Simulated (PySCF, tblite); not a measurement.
# C3H5F3SeSi: geometry, infrared bands and NMR shifts

What infrared bands and NMR shifts should C3H5F3SeSi (`C=C[SiH2][Se]C(F)(F)F`) show?

Programs: tblite 0.8.0 and PySCF 2.14.0, with density-fitted response routines of our own. Each step states its level of theory. These are calculated values for one molecule in the gas phase, unless marked as measured. Atoms are numbered from 0 throughout.

## (1) The molecule as given

13 atoms, charge 0, multiplicity 1; geometry from: force field or distance geometry start.

Bonds of the start (Å): C0–C1 1.34, C1–Si2 1.83, Si2–Se3 2.30, Se3–C4 1.96, C4–F5 1.37, C4–F6 1.39, C4–F7 1.37, C0–H8 1.09, C0–H9 1.08, C1–H10 1.09, Si2–H11 1.47, Si2–H12 1.46.

## (2) Optimising the geometry with GFN2-xTB

The job: settings as JSON, then the geometry in Å.

```
{"job": {"kind": "relax", "xc": "GFN2-xTB", "basis": "xTB"}, "charge": 0, "multiplicity": 1}
C      1.628600     0.453500     1.402600
C      1.457700    -0.316100     0.322000
Si     0.489600     0.246500    -1.121400
Se    -1.671100     0.715600    -0.497000
C     -2.107700    -1.163600    -0.136100
F     -1.305100    -1.659800     0.859900
F     -1.929300    -1.906400    -1.296400
F     -3.420700    -1.244400     0.257100
H      1.180200     1.442700     1.449600
H      2.195200     0.100700     2.254000
H      1.911000    -1.308800     0.305700
H      1.089100     1.467800    -1.667300
H      0.478200    -0.792000    -2.150400
```

Started as:

```sh
$ OMP_NUM_THREADS=1 python probes_run.py task.json out
```

This one command runs all jobs of the session in turn.

Standard output:

```text
step      E/eV     max force
  0    -763.39180    1.993
  1    -763.54701    1.103
  2    -763.59993    0.847
  3    -763.62110    0.433
  4    -763.63371    0.259
  5    -763.64020    0.297
  6    -763.64699    0.313
  7    -763.65218    0.185
  8    -763.65547    0.210
  9    -763.65804    0.175
 10    -763.66050    0.196
 11    -763.66234    0.123
 12    -763.66333    0.100
 13    -763.66398    0.105
 14    -763.66463    0.088
 15    -763.66516    0.068
 16    -763.66544    0.038
 17    -763.66560    0.040
 18    -763.66575    0.039
 19    -763.66591    0.040
 20    -763.66603    0.028
 21    -763.66612    0.024
 22    -763.66622    0.033
 23    -763.66637    0.045
 24    -763.66658    0.047
 25    -763.66676    0.037
 26    -763.66687    0.027
 27    -763.66693    0.024
 28    -763.66700    0.021
 29    -763.66707    0.022
 30    -763.66715    0.018
 31    -763.66722    0.021
 32    -763.66729    0.024
 33    -763.66738    0.030
 34    -763.66747    0.031
 35    -763.66756    0.025
 36    -763.66764    0.025
 37    -763.66771    0.028
 38    -763.66779    0.030
 39    -763.66787    0.027
 40    -763.66797    0.030
 41    -763.66810    0.029
 42    -763.66827    0.038
 43    -763.66847    0.045
 44    -763.66870    0.046
 45    -763.66894    0.041
 46    -763.66920    0.039
 47    -763.66943    0.041
 48    -763.66967    0.047
 49    -763.67001    0.070
 50    -763.67054    0.091
 51    -763.67127    0.089
 52    -763.67198    0.065
 53    -763.67255    0.068
 54    -763.67275    0.111
 55    -763.67338    0.151
 56    -763.67433    0.089
 57    -763.67574    0.054
 58    -763.67858    0.156
 59    -763.67969    0.086
 60    -763.68076    0.136
 61    -763.68184    0.091
 62    -763.68301    0.098
 63    -763.68480    0.092
 64    -763.68547    0.166
 65    -763.68647    0.097
 66    -763.68832    0.186
 67    -763.68973    0.228
 68    -763.69192    0.252
 69    -763.69360    0.127
 70    -763.69414    0.052
 71    -763.69427    0.042
 72    -763.69437    0.042
 73    -763.69451    0.042
 74    -763.69472    0.041
 75    -763.69494    0.042
 76    -763.69518    0.050
 77    -763.69542    0.051
 78    -763.69564    0.049
 79    -763.69582    0.039
 80    -763.69596    0.028
 81    -763.69606    0.024
 82    -763.69612    0.022
 83    -763.69618    0.020
 84    -763.69627    0.031
 85    -763.69645    0.042
 86    -763.69671    0.045
 87    -763.69700    0.040
 88    -763.69721    0.037
 89    -763.69734    0.029
 90    -763.69745    0.025
 91    -763.69755    0.024
 92    -763.69764    0.018
 93    -763.69770    0.021
 94    -763.69773    0.019
 95    -763.69777    0.016
 96    -763.69780    0.015
 97    -763.69784    0.017
 98    -763.69788    0.021
 99    -763.69795    0.023
100    -763.69808    0.032
101    -763.69830    0.042
102    -763.69856    0.041
103    -763.69875    0.032
104    -763.69885    0.026
105    -763.69891    0.022
106    -763.69897    0.029
107    -763.69905    0.025
108    -763.69924    0.017
109    -763.69930    0.014
110    -763.69933    0.007
```

Step by step: (not every step is listed)

| step | energy from step 0 (eV) | largest force (eV/Å) |
| --- | --- | --- |
| 0 | 0.0000 | 1.9926 |
| 1 | -0.1552 | 1.1030 |
| 2 | -0.2081 | 0.8475 |
| 3 | -0.2293 | 0.4329 |
| 4 | -0.2419 | 0.2590 |
| 5 | -0.2484 | 0.2972 |
| 6 | -0.2552 | 0.3130 |
| 7 | -0.2604 | 0.1846 |
| 8 | -0.2637 | 0.2105 |
| 17 | -0.2738 | 0.0402 |
| 26 | -0.2751 | 0.0269 |
| 35 | -0.2758 | 0.0255 |
| 44 | -0.2769 | 0.0461 |
| 53 | -0.2808 | 0.0680 |
| 62 | -0.2912 | 0.0976 |
| 71 | -0.3025 | 0.0422 |
| 80 | -0.3042 | 0.0279 |
| 89 | -0.3055 | 0.0293 |
| 98 | -0.3061 | 0.0208 |
| 105 | -0.3071 | 0.0223 |
| 106 | -0.3072 | 0.0290 |
| 107 | -0.3073 | 0.0251 |
| 108 | -0.3074 | 0.0167 |
| 109 | -0.3075 | 0.0140 |
| 110 | -0.3075 | 0.0073 |

Close pairs (by a distance rule), those that changed most:

| bond | before (Å) | after (Å) | change (Å) |
| --- | --- | --- | --- |
| C1–Si2 | 1.827 | 1.883 | +0.056 |
| C4–F6 | 1.389 | 1.337 | -0.052 |
| C4–F7 | 1.373 | 1.327 | -0.046 |
| Si2–Se3 | 2.298 | 2.336 | +0.039 |
| C4–F5 | 1.372 | 1.337 | -0.035 |
| Se3–C4 | 1.963 | 1.944 | -0.019 |
| C0–C1 | 1.338 | 1.326 | -0.012 |
| C1–H10 | 1.091 | 1.083 | -0.008 |

The final coordinates are the input of the step that follows.

## (3) Vibrational analysis with GFN2-xTB

The job: settings as JSON, then the geometry in Å.

```
{"job": {"kind": "ir", "xc": "GFN2-xTB", "basis": "xTB"}, "charge": 0, "multiplicity": 1}
C      1.383458     0.171009     1.465948
C      1.687285    -0.175031     0.222543
Si     0.617098     0.183450    -1.284793
Se    -1.520686     0.802534    -0.573994
C     -2.076835    -0.979949    -0.032894
F     -1.376255    -1.436222     1.010642
F     -1.925953    -1.876867    -1.012624
F     -3.357243    -0.978371     0.315376
H      0.466501     0.690100     1.703438
H      2.027173    -0.049137     2.302804
H      2.619288    -0.694697     0.036806
H      1.022692     1.369190    -2.034865
H      0.429088    -0.990318    -2.136114
```

Standard output:

```text
mode    cm-1     km/mol
  1      18.1      0.21
  2      47.3      0.17
  3      76.8      0.04
  4     106.2      1.25
  5     120.0      2.51
  6     250.6      3.59
  7     255.1      0.84
  8     304.2     23.52
  9     312.8     17.20
 10     354.9     14.74
 11     394.6     21.55
 12     470.3      9.98
 13     473.8      9.60
 14     532.6     39.12
 15     584.0     36.61
 16     645.4    136.06
 17     658.6     80.77
 18     727.4    286.97
 19     741.9    210.01
 20     924.2      8.24
 21     995.9     15.25
 22    1009.2    221.44
 23    1014.5    101.51
 24    1041.2    267.10
 25    1082.5    301.14
 26    1256.2      6.28
 27    1405.8     10.94
 28    1650.4     13.51
 29    2271.3    188.01
 30    2285.2    195.60
 31    3033.5     18.32
 32    3071.8     14.26
 33    3101.1     31.89
```

Which atoms move in the most intense modes:

| cm⁻¹ | km/mol | atoms |
| --- | --- | --- |
| 645 | 136.1 | C4 18 %, H11 16 %, F7 15 %, H12 15 % |
| 727 | 287.0 | Si2 27 %, C1 26 %, H11 16 %, H12 15 % |
| 742 | 210.0 | H12 46 %, H11 38 %, Si2 11 % |
| 1009 | 221.4 | C4 55 %, F5 17 %, F6 12 % |
| 1041 | 267.1 | C4 71 %, F6 15 %, F5 13 % |
| 1082 | 301.1 | C4 70 %, F7 27 % |
| 2271 | 188.0 | H12 97 % |
| 2285 | 195.6 | H11 97 % |

## (4) Nuclear shieldings: PBE0/pcSseg-1

The job, as its differences from that of step 3:

```diff
@@ -1,2 +1,2 @@
-{"job": {"kind": "ir", "xc": "GFN2-xTB", "basis": "xTB"}, "charge": 0, "multiplicity": 1}
+{"job": {"kind": "nmr", "xc": "PBE0", "basis": "pcSseg-1"}, "charge": 0, "multiplicity": 1}
 C      1.383458     0.171009     1.465948
```

With the program's defaults for keys left out, this is: GIAO PBE0/pcSseg-1 NMR shielding, non-relativistic, gas phase.

Standard output:

```text
coarse grid: 57544 points
cycle   1  E = -3106.6086676890  dE =  4.819e-02  |g| = 1.115e+00  |ddm| = 3.393e+00
cycle   2  E = -3106.4332223924  dE =  1.754e-01  |g| = 1.461e+00  |ddm| = 1.197e+00
cycle   3  E = -3106.7672430970  dE = -3.340e-01  |g| = 1.785e-01  |ddm| = 7.979e-01
cycle   4  E = -3106.7715964050  dE = -4.353e-03  |g| = 5.078e-02  |ddm| = 1.331e-01
cycle   5  E = -3106.7720177362  dE = -4.213e-04  |g| = 1.138e-02  |ddm| = 4.942e-02
cycle   6  E = -3106.7720528475  dE = -3.511e-05  |g| = 2.119e-03  |ddm| = 1.381e-02
cycle   7  E = -3106.7720537317  dE = -8.842e-07  |g| = 8.246e-04  |ddm| = 2.263e-03
final grid: 120296 points
cycle   8  E = -3106.7720525796  dE =  1.184e-07  |g| = 1.177e-03  |ddm| = 2.044e-03
cycle   9  E = -3106.7720520710  dE =  5.087e-07  |g| = 1.831e-03  |ddm| = 2.304e-03
cycle  10  E = -3106.7720529038  dE = -8.329e-07  |g| = 2.009e-04  |ddm| = 1.436e-03
cycle  11  E = -3106.7720529140  dE = -1.019e-08  |g| = 1.713e-05  |ddm| = 1.857e-04
cycle  12  E = -3106.7720529141  dE = -5.730e-11  |g| = 4.219e-06  |ddm| = 2.301e-05
converged SCF energy = -3106.7720529141

GIAO shielding tensors (ppm)
atom      isotropic    diamagn.    paramagn.     s11        s22        s33       span
  0 C       35.263     254.690    -219.427    -92.953     25.908    172.833    265.786
  1 C       54.331     261.419    -207.088    -57.925     45.561    175.357    233.282
  2 Si     379.035     879.741    -500.705    305.500    408.142    423.464    117.963
  3 Se    1661.381    3002.345   -1340.964   1007.128   1441.358   2535.658   1528.530
  4 C       41.610     242.802    -201.192     26.363     37.649     60.818     34.455
  5 F      197.793     478.158    -280.365    123.574    165.981    303.824    180.250
  6 F      209.499     474.265    -264.766    125.579    187.710    315.208    189.630
  7 F      218.139     468.645    -250.506    139.377    198.375    316.667    177.290
  8 H       24.638      32.449      -7.810     20.342     23.673     29.900      9.558
  9 H       24.765      28.871      -4.105     21.944     24.669     27.684      5.739
 10 H       25.311      29.751      -4.439     23.746     25.425     26.762      3.017
 11 H       26.510      28.316      -1.807     22.219     24.614     32.695     10.476
 12 H       26.119      28.661      -2.542     21.570     25.196     31.590     10.020
```

Run time: 63 s. Hardware: 1 thread of Arm Neoverse V1, shared host; peak memory 0.8 GiB.

Shifts follow as δ = σ(reference) − σ, with reference shieldings (ppm) from runs at the same level and on the same kind of geometry: ¹H TMS 31.72, ¹³C TMS 186.9, ²⁹Si TMS 349.2, ¹⁹F CFCl3 170.9, ⁷⁷Se Me2Se 1758. The references are single molecules in the gas phase, so shifts against H2O, NH3, PH3, H3PO4 or CFCl3 are not on the usual liquid scales and can be off by tens of ppm. Atoms listed in one row are averaged.

| atoms | environment | σ (ppm) | δ (ppm) |
| --- | --- | --- | --- |
| C0 | terminal =CH2 carbon | 35.3 | 151.7 |
| C4 | CF3 carbon | 41.6 | 145.3 |
| C1 | alkene CH | 54.3 | 132.6 |
| H8 | hydrogen on a terminal =CH2 carbon | 24.64 | 7.08 |
| H9 | hydrogen on a terminal =CH2 carbon | 24.77 | 6.95 |
| H10 | hydrogen on an alkene CH | 25.31 | 6.41 |
| H11, H12 | hydrogen on a silicon bonded to C, Se | 26.31 | 5.40 |
| Si2 | silicon bonded to C, Se, 2 H | 379.0 | -29.9 |
| Se3 | selenium bonded to C, Si | 1661 | 97 |
| F5, F6, F7 | fluorine of a CF3 group | 208.5 | -37.5 |

Charges from the same density, by scheme (e):

| atoms | Mulliken | IAO | Hirshfeld | ESP fit |
| --- | --- | --- | --- | --- |
| C0 | -0.13 | -0.25 | -0.07 | -0.40 |
| C1 | -0.49 | -0.43 | -0.14 | -0.15 |
| Si2 | 0.70 | 0.64 | 0.31 | 0.31 |
| Se3 | -0.35 | -0.09 | -0.05 | -0.12 |
| C4 | 0.72 | 0.67 | 0.23 | 0.11 |
| F5, F6, F7 | -0.25 | -0.27 | -0.09 | -0.06 |

Mayer bond orders: C0–C1 1.99, C1–Si2 0.90, Si2–Se3 0.84, Se3–C4 1.00, C4–F5 0.99, C4–F6 0.99, C4–F7 1.02.

Orbitals, density, ELF and potential are computed afterwards from the orbital file.

Frontier orbitals at PBE0/pcSseg-1, with the share of their density that lies nearest to each atom:

| orbital | energy (eV) | lies on |
| --- | --- | --- |
| HOMO | -7.39 | Se3 80 % |
| LUMO | -0.87 | C0, C1 about 23 % each; Si2 12 %; Se3 7 % |

ELF in a plane through or near 5 of the atoms.

Ten even steps from ' ' (0.00) to '@' (1.00):
```
                                                        
                                                        
                                                        
                                                        
            --%%##==                                    
          --@@@@@@@@--....    ::==++--    ::..          
          ==@@@@@@@@**==::    ++##%%==  ::**++::        
            **@@@@--..**==    **%%##==::**%%%%++..      
              ::++**####--    ..--++..::##%%%%**::      
            ..::**##****--      ::++++::====**==..      
            ..==**::--%%%%==--::..==++==::              
            ..--++**%%@@==..--==..  ......              
                ..--**..##**..==..                      
                  ..::......++**..                      
                  ..--==--++##**..                      
                    ::--::----::                        
                      ..                                
                                                        
                                                        
                                                        
```
The map spans 11.8 Å across and 10.0 Å up, centred on the molecule. Atoms in the plane (x, y in Å): C0 (-1.7, 1.1), C1 (-1.7, -0.1), Si2 (-0.4, -1.4), C4 (2.1, 0.4), H9 (-2.5, 1.9).

log10 of the density (e/Å³) in the same plane.

Values, 10 rows by 14 columns:
```
-4.0 -4.0 -4.0 -4.0 -4.0 -4.0 -4.0 -4.0 -4.0 -4.0 -4.0 -4.0 -4.0 -4.0
-4.0 -4.0 -4.0 -3.9 -3.5 -3.7 -4.0 -4.0 -4.0 -4.0 -4.0 -4.0 -4.0 -4.0
-4.0 -4.0 -3.5 -2.2 -1.5 -1.9 -2.5 -3.0 -2.2 -2.4 -3.1 -3.3 -4.0 -4.0
-4.0 -4.0 -2.8 -1.1  0.2 -0.3 -1.2 -1.4 -0.2 -0.6 -0.9 -0.9 -2.2 -4.0
-4.0 -4.0 -2.8 -1.5 -0.2  0.3 -0.7 -1.3 -0.3  0.3  0.3  0.3 -1.5 -4.0
-4.0 -4.0 -2.8 -1.5 -0.3  0.5 -0.3 -0.9 -0.8 -0.1 -0.5 -1.4 -2.6 -4.0
-4.0 -4.0 -3.4 -2.1 -1.3 -0.5  1.1 -0.3 -1.0 -1.2 -1.4 -2.5 -4.0 -4.0
-4.0 -4.0 -4.0 -3.2 -2.2 -1.1 -0.6 -0.6 -1.4 -2.2 -2.9 -4.0 -4.0 -4.0
-4.0 -4.0 -4.0 -3.9 -2.9 -2.1 -1.8 -1.9 -2.5 -3.3 -4.0 -4.0 -4.0 -4.0
-4.0 -4.0 -4.0 -4.0 -4.0 -3.4 -3.2 -3.3 -3.7 -4.0 -4.0 -4.0 -4.0 -4.0
```
The map spans 11.8 Å across and 10.0 Å up, centred on the molecule. Atoms in the plane (x, y in Å): C0 (-1.7, 1.1), C1 (-1.7, -0.1), Si2 (-0.4, -1.4), C4 (2.1, 0.4), H9 (-2.5, 1.9).

On the surface of density 0.002 e/bohr³ the electrostatic potential runs from -0.58 V near Se3 to 1.40 V near H11.

## (5) Summary of results

```
                                                                 quantity                       value
                                strongest single infrared mode (GFN2-xTB)       1082 cm⁻¹, 301 km/mol
                                             zero-point energy (GFN2-xTB)               44.6 kcal/mol
                                   ¹³C shifts against TMS (PBE0/pcSseg-1)     151.7, 145.3, 132.6 ppm
   ¹H shifts against TMS (PBE0/pcSseg-1, means over atoms taken as alike)  7.08, 6.95, 6.41, 5.40 ppm
                                  ²⁹Si shifts against TMS (PBE0/pcSseg-1)                   -29.9 ppm
                                ⁷⁷Se shifts against Me2Se (PBE0/pcSseg-1)                      97 ppm
¹⁹F shifts against CFCl3 (PBE0/pcSseg-1, means over atoms taken as alike)                   -37.5 ppm
                                    surface potential, least and greatest          -0.58 V and 1.40 V
```

What this shows: Relaxing lowered the energy by 0.308 eV in 110 steps; the close pair that moved most is C1–Si2, from 1.827 to 1.883 Å. All 33 modes are real, so the xTB geometry is a minimum. The strongest single mode, at 1082 cm⁻¹, moves mainly C4. Unscaled tight-binding wavenumbers are off by several per cent, some by more. Its intensities can rank the bands wrongly. The most deshielded carbon is C0 (terminal =CH2 carbon), at 151.7 ppm: an sp2 carbon of a C=C bond. At PBE0/pcSseg-1: Shielding is most anisotropic at Se3 (span 1529 ppm, paramagnetic term -1341 ppm). By nearest atom (PBE0/pcSseg-1), the HOMO sits on Se3 80 % and the LUMO on C0, C1 about 23 % each; Si2 12 %. Spin-orbit coupling is left out, which matters for shieldings and couplings at and beside the heavy atoms.
